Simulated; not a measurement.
# CH5ClOSi: molecular dynamics

Aim: follow the molecule's vibrations and see whether its bonds hold. The start is relaxed first. Runs: 250 steps of 0.5 fs under a Langevin thermostat at 1000 K; 250 steps of 0.25 fs under a Nosé-Hoover thermostat at 100 K. SMILES of the start: C[Si@H](O)Cl.

Method: RKS PBE0-D4/STO-3G.

## (1) The system as given

Bond lengths: Si1–O2 1.680 Å, O2–H3 1.010 Å, Si1–C4 1.870 Å, C4–H5 1.110 Å, C4–H6 1.110 Å, C4–H7 1.110 Å, Si1–H8 1.459 Å, Si1–Cl9 2.128 Å. Angles: Si1–O2–H3 109.5°, O2–Si1–C4 109.4°, O2–Si1–H8 109.5°, O2–Si1–Cl9 109.5°, C4–Si1–H8 109.5°, C4–Si1–Cl9 109.5°, H8–Si1–Cl9 109.5°, Si1–C4–H5 109.5°, Si1–C4–H6 109.5°, Si1–C4–H7 109.5°, H5–C4–H6 109.4°, H5–C4–H7 109.4°, H6–C4–H7 109.4°.

Coordinates:

```xyz
9

Si    0.0000    0.0000    0.0000
O     0.0000    0.0000    1.6800
H    -0.9095   -0.2814    2.0171
C     1.7634    0.0000   -0.6227
H     2.1111   -1.0463   -0.7509
H     1.8119    0.5276   -1.5981
H     2.4154    0.5187    0.1108
H    -0.6877    1.1914   -0.4862
Cl   -1.0032   -1.7381   -0.7093
```

## (2) Preparing the start

input.yaml

```yaml
crystal:
  periodic: [false, false, false]
  atoms:
    - { symbol: Si, position_ang: [0.0, 0.0, 0.0] }
    - { symbol: O, position_ang: [0.0, 0.0, 1.68] }
    - { symbol: H, position_ang: [-0.9095, -0.2814, 2.0171] }
    - { symbol: C, position_ang: [1.7634, 0.0, -0.6227] }
    - { symbol: H, position_ang: [2.1111, -1.0463, -0.7509] }
    - { symbol: H, position_ang: [1.8119, 0.5276, -1.5981] }
    - { symbol: H, position_ang: [2.4154, 0.5187, 0.1108] }
    - { symbol: H, position_ang: [-0.6877, 1.1914, -0.4862] }
    - { symbol: Cl, position_ang: [-1.0032, -1.7381, -0.7093] }
basis:
  gaussian: { orbitals: STO-3G }
hamiltonian:
  xc: pbe0
  dispersion: d4
relax:
  f_tol: 0.02
  max_steps: 40
output:
  orbitals: {}
```

On the command line:

```console
$ dft run input.yaml --threads 1 --pin off --max-ram 2048MiB --backend cpu --events-out ev --progress --plain --runs-dir out
```

What it wrote, cut to the lines that bear on the results:

```text
Warning: RAYON_NUM_THREADS=1 ignored (pool sized by the plan → 1); use --threads N
[...]
Functional definition: PBE0
[...]
443 factors; integrals over basis functions are off by at most 9.4e-6 eV
[...]
mean field -23288.97427884 eV, -855.8540189137 hartree, gradient 4.1e-5 eV, S^2 0.000000; 0 other end points of the search recorded, 0 dependent functions left out
[...]
reference -23288.97429590 eV, -855.8540195407 hartree; 25, 25 occupied and 8, 8 virtual orbitals, 443 factors
relax step   1: F+E_penalty+E_count = -23289.13045167 eV  Δ(F+E_penalty+E_count) = +0.000e0 eV  max|allowed force component| = 7.031e-1 eV/Å  Δτ_max = 0.0000 Å  (20 SCF iters, accepted)
[...]
relax step   4: F+E_penalty+E_count = -23289.23236138 eV  Δ(F+E_penalty+E_count) = -6.882e-3 eV  max|allowed force component| = 2.309e-1 eV/Å  Δτ_max = 0.0288 Å  (22 SCF iters, accepted)
[...]
relax step   7: F+E_penalty+E_count = -23289.21368609 eV  Δ(F+E_penalty+E_count) = +2.516e-2 eV  max|allowed force component| = 9.495e-1 eV/Å  Δτ_max = 0.1953 Å  (21 SCF iters, rejected (line search))
[...]
relax step  10: F+E_penalty+E_count = -23289.24353305 eV  Δ(F+E_penalty+E_count) = -1.098e-4 eV  max|allowed force component| = 8.843e-2 eV/Å  Δτ_max = 0.0488 Å  (22 SCF iters, accepted)
[...]
relax step  13: F+E_penalty+E_count = -23289.24711001 eV  Δ(F+E_penalty+E_count) = -3.916e-4 eV  max|allowed force component| = 3.126e-2 eV/Å  Δτ_max = 0.0439 Å  (22 SCF iters, accepted)
[...]
relax step  14: F+E_penalty+E_count = -23289.24720967 eV  Δ(F+E_penalty+E_count) = -9.966e-5 eV  max|allowed force component| = 2.155e-2 eV/Å  Δτ_max = 0.0239 Å  (24 SCF iters, accepted)
[...]
relax step  15: F+E_penalty+E_count = -23289.24724094 eV  Δ(F+E_penalty+E_count) = -3.127e-5 eV  max|allowed force component| = 6.374e-3 eV/Å  Δτ_max = 0.0044 Å  (19 SCF iters, accepted)
443 factors; integrals over basis functions are off by at most 1.2e-5 eV
mean field -23289.09073421 eV, -855.8582985696 hartree, gradient 8.8e-6 eV, S^2 0.000000; 1 other end points of the search recorded, 0 dependent functions left out
[...]
reference -23289.09075108 eV, -855.8582991896 hartree; 25, 25 occupied and 8, 8 virtual orbitals, 443 factors
Total energy: -23289.24725781 eV, -855.8640507057 hartree
Atom 0 at     0.006414    -0.002350     0.022958 Å, force    -0.000836     0.000464    -0.003931 eV/Å
Atom 1 at     0.061907    -0.321254     1.682122 Å, force     0.002774    -0.001668     0.004090 eV/Å
Atom 2 at    -0.889350    -0.197852     2.012238 Å, force    -0.001759     0.000771    -0.002371 eV/Å
Atom 3 at     1.754947    -0.002602    -0.606297 Å, force     0.003053     0.000227    -0.003282 eV/Å
Atom 4 at     2.262129    -0.938901    -0.356582 Å, force    -0.002202     0.004326    -0.001043 eV/Å
Atom 5 at     1.777305     0.117416    -1.693388 Å, force     0.000109    -0.000993     0.006374 eV/Å
Atom 6 at     2.321256     0.821311    -0.160194 Å, force    -0.002819    -0.003999    -0.002015 eV/Å
Atom 7 at    -0.711324     1.219058    -0.292416 Å, force     0.000284     0.000074     0.000975 eV/Å
Atom 8 at    -1.081884    -1.522927    -0.967742 Å, force     0.001399     0.000799     0.001202 eV/Å
Dipole moment:     0.152158     0.518916     0.242922 e Å
```

It took 30 s on 1 thread of Arm Neoverse V2, shared host; peak memory 0.14 GiB.

Relaxation path:

| step | energy from step 1 (eV) | largest force component (eV/Å) |
| --- | --- | --- |
| 1 | 0.0000 | 0.7031 |
| 2 | -0.0791 | 0.3348 |
| 3 | -0.0950 | 0.5974 |
| 4 | -0.1019 | 0.2309 |
| 5 | -0.1050 | 0.0368 |
| 6 | -0.1084 | 0.2693 |
| 7x | -0.0832 | 0.9495 |
| 8 | -0.1130 | 0.0234 |
| 9x | -0.1129 | 0.3182 |
| 10 | -0.1131 | 0.0884 |
| 11 | -0.1151 | 0.0854 |
| 12 | -0.1163 | 0.0097 |
| 13 | -0.1167 | 0.0313 |
| 14 | -0.1168 | 0.0216 |
| 15 | -0.1168 | 0.0064 |

Step 1 is the start. 2 steps were tried and not accepted (7, 9; marked x where the table lists them).

After: Bond lengths: Si1–O2 1.690 Å, O2–H3 1.014 Å, Si1–C4 1.858 Å, C4–H5 1.094 Å, C4–H6 1.094 Å, C4–H7 1.095 Å, Si1–H8 1.451 Å, Si1–Cl9 2.116 Å. Angles: Si1–O2–H3 105.4°, O2–Si1–C4 107.5°, O2–Si1–H8 112.8°, O2–Si1–Cl9 109.9°, C4–Si1–H8 113.1°, C4–Si1–Cl9 109.0°, H8–Si1–Cl9 104.4°, Si1–C4–H5 111.0°, Si1–C4–H6 110.8°, Si1–C4–H7 110.4°, H5–C4–H6 108.1°, H5–C4–H7 108.1°, H6–C4–H7 108.2°.

## (3) Run 1

250 steps of 0.5 fs under a Langevin thermostat at 1000 K, from the relaxed start.

input.yaml

```yaml
crystal:
  periodic: [false, false, false]
  atoms:
    - { symbol: Si, position_ang: [0.006414, -0.00235, 0.022958] }
    - { symbol: O, position_ang: [0.061907, -0.321254, 1.682122] }
    - { symbol: H, position_ang: [-0.88935, -0.197852, 2.012238] }
    - { symbol: C, position_ang: [1.754947, -0.002602, -0.606297] }
    - { symbol: H, position_ang: [2.262129, -0.938901, -0.356582] }
    - { symbol: H, position_ang: [1.777305, 0.117416, -1.693388] }
    - { symbol: H, position_ang: [2.321256, 0.821311, -0.160194] }
    - { symbol: H, position_ang: [-0.711324, 1.219058, -0.292416] }
    - { symbol: Cl, position_ang: [-1.081884, -1.522927, -0.967742] }
basis:
  gaussian: { orbitals: STO-3G }
hamiltonian:
  xc: pbe0
  dispersion: d4
md:
  timestep: 0.5
  n_steps: 250
  ensemble: nvt_langevin
  temperature: 1000.0
  initial_velocities: maxwell_boltzmann
  seed: 389459
  friction: 0.005
```

On the command line:

```console
$ dft run input.yaml --threads 1 --pin off --max-ram 2048MiB --backend cpu --events-out ev --progress --plain --runs-dir out
```

What it wrote, cut to the lines that bear on the results:

```text
Warning: RAYON_NUM_THREADS=1 ignored (pool sized by the plan → 1); use --threads N
[...]
[... 1 set-up line as earlier in the session ...]
[...]
445 factors; integrals over basis functions are off by at most 1.1e-5 eV
[...]
mean field -23289.09074094 eV, -855.8582988168 hartree, gradient 7.9e-5 eV, S^2 0.000000; 0 other end points of the search recorded, 0 dependent functions left out
[...]
reference -23289.09075781 eV, -855.8582994368 hartree; 25, 25 occupied and 8, 8 virtual orbitals, 445 factors
md step     0: t =     0.00 fs  T =   888.9 K  F+E_penalty+E_count = -23289.24724767 eV  E_kin = 1.034080 eV  (20 SCF iters)
[...]
md step    18: t =     9.00 fs  T =   689.1 K  F+E_penalty+E_count = -23288.83566400 eV  E_kin = 0.801690 eV  (25 SCF iters, 3 dispersion substeps)
[...]
md step    36: t =    18.00 fs  T =   882.4 K  F+E_penalty+E_count = -23288.89768425 eV  E_kin = 1.026573 eV  (25 SCF iters, 3 dispersion substeps)
[...]
md step    54: t =    27.00 fs  T =   519.4 K  F+E_penalty+E_count = -23288.48038344 eV  E_kin = 0.604245 eV  (24 SCF iters, 3 dispersion substeps)
[...]
md step    72: t =    36.00 fs  T =   524.5 K  F+E_penalty+E_count = -23288.56692393 eV  E_kin = 0.610126 eV  (25 SCF iters, 3 dispersion substeps)
md step    73: t =    36.50 fs  T =   534.6 K  F+E_penalty+E_count = -23288.58904894 eV  E_kin = 0.621873 eV  (25 SCF iters, 3 dispersion substeps)
```

## (4) The log goes on: dynamics from the start

Output, continued, cut to the lines that bear on the results:

```text
md step    74: t =    37.00 fs  T =   612.0 K  F+E_penalty+E_count = -23288.62293737 eV  E_kin = 0.711998 eV  (24 SCF iters, 3 dispersion substeps)
[...]
md step    98: t =    49.00 fs  T =   887.9 K  F+E_penalty+E_count = -23288.86726390 eV  E_kin = 1.032945 eV  (26 SCF iters, 3 dispersion substeps)
[...]
md step   122: t =    61.00 fs  T =   865.4 K  F+E_penalty+E_count = -23288.69354607 eV  E_kin = 1.006803 eV  (24 SCF iters, 3 dispersion substeps)
[...]
md step   146: t =    73.00 fs  T =   679.2 K  F+E_penalty+E_count = -23288.76281616 eV  E_kin = 0.790156 eV  (26 SCF iters, 3 dispersion substeps)
[...]
md step   170: t =    85.00 fs  T =   523.5 K  F+E_penalty+E_count = -23288.51784450 eV  E_kin = 0.609010 eV  (25 SCF iters, 3 dispersion substeps)
md step   171: t =    85.50 fs  T =   487.4 K  F+E_penalty+E_count = -23288.49791833 eV  E_kin = 0.567012 eV  (25 SCF iters, 3 dispersion substeps)
md step   172: t =    86.00 fs  T =   469.2 K  F+E_penalty+E_count = -23288.48345713 eV  E_kin = 0.545829 eV  (25 SCF iters, 3 dispersion substeps)
```

## (5) More of the same log: dynamics from the start

Output, continued, cut to the lines that bear on the results:

```text
md step   173: t =    86.50 fs  T =   482.1 K  F+E_penalty+E_count = -23288.47739692 eV  E_kin = 0.560871 eV  (25 SCF iters, 3 dispersion substeps)
[...]
md step   192: t =    96.00 fs  T =   494.5 K  F+E_penalty+E_count = -23288.60497026 eV  E_kin = 0.575285 eV  (22 SCF iters, 3 dispersion substeps)
[...]
md step   211: t =   105.50 fs  T =   691.9 K  F+E_penalty+E_count = -23288.60211652 eV  E_kin = 0.804892 eV  (25 SCF iters, 3 dispersion substeps)
[...]
md step   230: t =   115.00 fs  T =   826.6 K  F+E_penalty+E_count = -23288.64036638 eV  E_kin = 0.961568 eV  (23 SCF iters, 3 dispersion substeps)
[...]
md step   249: t =   124.50 fs  T =   926.8 K  F+E_penalty+E_count = -23288.86196502 eV  E_kin = 1.078137 eV  (24 SCF iters, 3 dispersion substeps)
[...]
md step   250: t =   125.00 fs  T =   896.3 K  F+E_penalty+E_count = -23288.84975757 eV  E_kin = 1.042759 eV  (21 SCF iters, 3 dispersion substeps)
Total energy: -23288.84977434 eV, -855.8494434577 hartree
Atom 0 at    -0.096779    -0.131114     0.428333 Å, force     2.693002     0.207143    -1.683232 eV/Å
Atom 1 at    -0.922571    -0.149496     1.815603 Å, force    -2.250702     0.296666     2.060094 eV/Å
Atom 2 at    -1.862842     0.212771     1.637911 Å, force     0.601516    -0.258431     0.178132 eV/Å
Atom 3 at     1.670172    -0.464422     0.932212 Å, force     0.883591     0.791887     1.029065 eV/Å
Atom 4 at     2.424446    -0.751887     0.153947 Å, force    -0.960196     1.013697     0.297672 eV/Å
Atom 5 at     1.925592     0.517462     1.470268 Å, force     0.444376    -1.787862    -0.913917 eV/Å
Atom 6 at     1.769178    -1.292728     1.659515 Å, force    -0.479219     0.525149     0.022706 eV/Å
Atom 7 at    -0.153215     1.106566    -0.314177 Å, force    -0.274264     0.142320    -0.087728 eV/Å
Atom 8 at    -0.647642    -1.620178    -0.876604 Å, force    -0.658104    -0.930569    -0.902793 eV/Å
Dipole moment:    -0.040184     0.535256     0.274943 e Å
```

Run time: 6.3 min. Hardware: 1 thread of Arm Neoverse V2, shared host; peak memory 0.091 GiB.

## (6) The trajectory

The trajectory, every 10 steps (energies from step 0):

| time (fs) | T (K) | potential energy change (meV/atom) |
| --- | --- | --- |
| 0.0 | 889 | 0.0 |
| 5.0 | 574 | 36.3 |
| 10.0 | 693 | 46.4 |
| 15.0 | 685 | 54.9 |
| 20.0 | 793 | 47.0 |
| 25.0 | 574 | 76.6 |
| 30.0 | 575 | 68.0 |
| 35.0 | 546 | 73.4 |
| 40.0 | 582 | 69.5 |
| 45.0 | 760 | 58.9 |
| 50.0 | 884 | 43.7 |
| 55.0 | 817 | 60.0 |
| 60.0 | 808 | 63.4 |
| 65.0 | 820 | 53.6 |
| 70.0 | 801 | 43.3 |
| 75.0 | 742 | 49.7 |
| 80.0 | 685 | 54.2 |
| 85.0 | 524 | 81.0 |
| 90.0 | 497 | 76.6 |
| 95.0 | 501 | 69.7 |
| 100.0 | 769 | 47.1 |
| 105.0 | 717 | 67.3 |
| 110.0 | 744 | 70.3 |
| 115.0 | 827 | 67.4 |
| 120.0 | 876 | 44.3 |
| 125.0 | 896 | 44.2 |

time (fs), T (K) and a bar:
```
      0.0        889 #############################
      5.5        512 ####
     11.0        627 ############
     16.5        721 ##################
     21.5        608 ##########
     27.0        519 #####
     32.5        542 ######
     38.0        644 #############
     43.5        734 ###################
     49.0        888 #############################
     54.5        806 ########################
     60.0        808 ########################
     65.0        820 #########################
     70.5        765 #####################
     76.0        661 ##############
     81.5        601 ##########
     87.0        503 ###
     92.5        453 
     98.0        687 ################
    103.5        782 ######################
    108.5        699 #################
    114.0        867 ############################
    119.5        883 #############################
    125.0        896 ##############################
```

## (7) Frames from the trajectory

Extended XYZ, with forces in eV/Å:

```xyz
9
time_fs=15.5 T=712 dE=0.5236
Si   -0.045    0.062   -0.006    1.832    0.877   -1.466
O    -0.021   -0.327    1.604   -1.462    0.330    1.801
H    -0.959   -0.111    1.989    1.033   -0.275   -0.374
C     1.821   -0.125   -0.374   -0.336    0.043    2.427
H     2.055   -1.195   -0.109    0.125    1.282    0.190
H     2.148   -0.030   -1.405    0.018    0.724   -0.297
H     2.330    0.629    0.374   -0.651   -1.968   -2.086
H    -0.515    1.445   -0.358   -0.175   -1.248    0.153
Cl   -1.032   -1.533   -0.970   -0.385    0.237   -0.348
9
time_fs=31.0 T=517 dE=0.6730
Si   -0.037    0.099   -0.017   -0.809   -2.582    1.766
O    -0.126   -0.332    1.651   -0.998    0.815   -0.108
H    -1.087   -0.202    2.007    0.703   -0.002   -0.628
C     1.774   -0.292   -0.084   -0.577    1.728   -3.779
H     1.895   -1.313    0.092    0.015   -2.411    0.315
H     2.306   -0.044   -1.020   -0.397   -0.122    0.315
H     2.257    0.206    0.678    1.409    1.617    2.364
H    -0.872    1.195   -0.458    0.515    0.502   -0.116
Cl   -1.007   -1.563   -0.978    0.139    0.456   -0.129
9
time_fs=47.0 T=741 dE=0.5234
Si   -0.063    0.004    0.082    1.768   -0.056   -0.260
O    -0.271   -0.244    1.709   -2.422    0.253    1.165
H    -1.291   -0.120    1.849    0.971   -0.147    0.362
C     1.753   -0.362    0.095    2.179   -0.772   -0.019
H     1.811   -1.515    0.130    0.440    2.144   -0.534
H     2.349    0.105   -0.759   -0.918   -1.218    1.037
H     2.275   -0.011    1.048   -1.135   -0.338   -1.254
H    -0.385    1.317   -0.430   -0.506   -0.051   -0.215
Cl   -0.950   -1.573   -0.992   -0.378    0.185   -0.282
9
time_fs=62.5 T=904 dE=0.4951
Si   -0.020   -0.122    0.155   -0.351    0.759    2.337
O    -0.496   -0.128    1.869    1.139   -0.183   -1.945
H    -1.481    0.085    1.958   -0.354    0.131   -0.550
C     1.815   -0.442    0.186   -1.455    0.353    2.807
H     2.143   -1.446   -0.026    0.112   -0.442   -0.276
H     2.223    0.284   -0.428    1.563    1.375   -2.229
H     2.148   -0.124    1.190    0.027   -0.643   -0.156
H    -0.402    1.052   -0.637    0.213    0.011    0.636
Cl   -0.867   -1.579   -1.005   -0.893   -1.359   -0.624
9
time_fs=78.0 T=603 dE=0.5311
Si    0.027   -0.177    0.343   -0.196    0.266   -1.584
O    -0.673   -0.025    1.849    0.576   -1.040    1.100
H    -1.605    0.244    1.616   -0.840    0.244    0.069
C     1.882   -0.352    0.330    0.504    0.642   -2.957
H     2.052   -1.320   -0.191    0.439    0.456    0.603
H     2.416    0.457   -0.332   -1.483   -1.687    1.681
H     2.313   -0.357    1.310    0.482   -0.110    0.869
H    -0.418    1.032   -0.255    0.004    0.642   -0.855
Cl   -0.833   -1.641   -1.039    0.513    0.587    1.074
9
time_fs=94.0 T=546 dE=0.6096
Si    0.012   -0.168    0.418   -0.100    0.029   -2.579
O    -0.852   -0.025    1.873   -0.274   -0.104   -0.315
H    -1.743    0.398    1.574    0.597   -0.308    0.209
C     1.863   -0.353    0.481    0.978    0.831   -0.938
H     2.393   -0.992   -0.249   -0.995   -0.621    0.492
H     2.201    0.628    0.111   -0.087    0.094    0.554
H     2.314   -0.482    1.450    0.148   -0.341    0.738
H    -0.049    1.077   -0.384   -0.679   -0.571    0.476
Cl   -0.777   -1.659   -1.023    0.411    0.991    1.363
9
time_fs=109.5 T=742 dE=0.6311
Si   -0.008   -0.240    0.406   -0.991    4.133    1.037
O    -0.925   -0.090    1.879   -0.652    0.144   -1.030
H    -1.816    0.383    1.566    1.565   -0.940    0.348
C     1.851   -0.323    0.739   -1.975   -2.829    0.884
H     2.173   -0.940   -0.079    0.968   -0.259   -0.852
H     2.380    0.605    0.742    0.338    0.930    0.290
H     2.016   -0.977    1.641    0.099    1.288   -0.666
H    -0.460    0.967   -0.377    0.939   -0.708    0.705
Cl   -0.700   -1.604   -0.949   -0.291   -1.759   -0.717
9
time_fs=125.0 T=896 dE=0.3975
Si   -0.097   -0.131    0.428    2.693    0.207   -1.683
O    -0.923   -0.149    1.816   -2.251    0.297    2.060
H    -1.863    0.213    1.638    0.602   -0.258    0.178
C     1.670   -0.464    0.932    0.884    0.792    1.029
H     2.424   -0.752    0.154   -0.960    1.014    0.298
H     1.926    0.517    1.470    0.444   -1.788   -0.914
H     1.769   -1.293    1.659   -0.479    0.525    0.023
H    -0.153    1.107   -0.314   -0.274    0.142   -0.088
Cl   -0.648   -1.620   -0.877   -0.658   -0.931   -0.903
```

On run 1: Against a set 1000 K the second half averages 715 K with a spread of 139 K; 61 meV/atom has gone into potential energy, and a thermostat that acts over some 200 fs has not made it up in 125 fs. The bonds all hold.

## (8) Run 2

250 steps of 0.25 fs under a Nosé-Hoover thermostat at 100 K, starting from the last frame of an earlier run, with new velocities. H is given a mass of 2.014 u.

input.yaml

```yaml
crystal:
  periodic: [false, false, false]
  atoms:
    - { symbol: Si, position_ang: [-0.096779, -0.131114, 0.428333] }
    - { symbol: O, position_ang: [-0.922571, -0.149496, 1.815603] }
    - { symbol: H, position_ang: [-1.862842, 0.212771, 1.637911] }
    - { symbol: C, position_ang: [1.670172, -0.464422, 0.932212] }
    - { symbol: H, position_ang: [2.424446, -0.751887, 0.153947] }
    - { symbol: H, position_ang: [1.925592, 0.517462, 1.470268] }
    - { symbol: H, position_ang: [1.769178, -1.292728, 1.659515] }
    - { symbol: H, position_ang: [-0.153215, 1.106566, -0.314177] }
    - { symbol: Cl, position_ang: [-0.647642, -1.620178, -0.876604] }
basis:
  gaussian: { orbitals: STO-3G }
hamiltonian:
  xc: pbe0
  dispersion: d4
md:
  timestep: 0.25
  n_steps: 250
  ensemble: nvt_nose_hoover
  temperature: 100.0
  initial_velocities: maxwell_boltzmann
  seed: 228739
  nose_hoover: { tau: 100.0, chain_length: 1 }
  masses: [{ species: H, mass: 2.014 }]
```

On the command line:

```console
$ dft run input.yaml --threads 1 --pin off --max-ram 2048MiB --backend cpu --events-out ev --progress --plain --runs-dir out
```

What it wrote, cut to the lines that bear on the results:

```text
Warning: RAYON_NUM_THREADS=1 ignored (pool sized by the plan → 1); use --threads N
[...]
[... 1 set-up line as earlier in the session ...]
[...]
451 factors; integrals over basis functions are off by at most 9.7e-6 eV
[...]
mean field -23288.69159024 eV, -855.8436302991 hartree, gradient 4.8e-5 eV, S^2 0.000000; 0 other end points of the search recorded, 0 dependent functions left out
[...]
reference -23288.69160688 eV, -855.8436309105 hartree; 25, 25 occupied and 8, 8 virtual orbitals, 451 factors
md step     0: t =     0.00 fs  T =   100.0 K  F+E_penalty+E_count = -23288.84977316 eV  E_kin = 0.090482 eV  conserved = -23288.75929116 eV  (20 SCF iters)
[...]
md step    18: t =     4.50 fs  T =   238.1 K  F+E_penalty+E_count = -23288.97504462 eV  E_kin = 0.215456 eV  conserved = -23288.75948797 eV  (20 SCF iters)
[...]
md step    36: t =     9.00 fs  T =   404.4 K  F+E_penalty+E_count = -23289.12721658 eV  E_kin = 0.365892 eV  conserved = -23288.75956177 eV  (19 SCF iters)
[...]
md step    54: t =    13.50 fs  T =   287.8 K  F+E_penalty+E_count = -23289.02675574 eV  E_kin = 0.260436 eV  conserved = -23288.75928622 eV  (19 SCF iters)
[...]
md step    72: t =    18.00 fs  T =   293.1 K  F+E_penalty+E_count = -23289.03903624 eV  E_kin = 0.265223 eV  conserved = -23288.75947557 eV  (20 SCF iters)
md step    73: t =    18.25 fs  T =   279.7 K  F+E_penalty+E_count = -23289.02728419 eV  E_kin = 0.253075 eV  conserved = -23288.75943742 eV  (20 SCF iters)
md step    74: t =    18.50 fs  T =   266.3 K  F+E_penalty+E_count = -23289.01550547 eV  E_kin = 0.240915 eV  conserved = -23288.75939914 eV  (20 SCF iters)
```

## (9) The log goes on: dynamics from the last frame of an earlier run

Output, continued, cut to the lines that bear on the results:

```text
md step    75: t =    18.75 fs  T =   253.5 K  F+E_penalty+E_count = -23289.00431187 eV  E_kin = 0.229353 eV  conserved = -23288.75936404 eV  (20 SCF iters)
[...]
md step    99: t =    24.75 fs  T =   202.4 K  F+E_penalty+E_count = -23288.96777120 eV  E_kin = 0.183138 eV  conserved = -23288.75939019 eV  (20 SCF iters)
[...]
md step   123: t =    30.75 fs  T =   306.4 K  F+E_penalty+E_count = -23289.07411692 eV  E_kin = 0.277246 eV  conserved = -23288.75951128 eV  (19 SCF iters)
[...]
md step   147: t =    36.75 fs  T =   187.7 K  F+E_penalty+E_count = -23288.98212893 eV  E_kin = 0.169878 eV  conserved = -23288.75944768 eV  (20 SCF iters)
[...]
md step   171: t =    42.75 fs  T =   223.3 K  F+E_penalty+E_count = -23289.02521784 eV  E_kin = 0.202005 eV  conserved = -23288.75944053 eV  (20 SCF iters)
md step   172: t =    43.00 fs  T =   232.9 K  F+E_penalty+E_count = -23289.03462988 eV  E_kin = 0.210750 eV  conserved = -23288.75944544 eV  (20 SCF iters)
```

(Continued in part 2 of 2.)
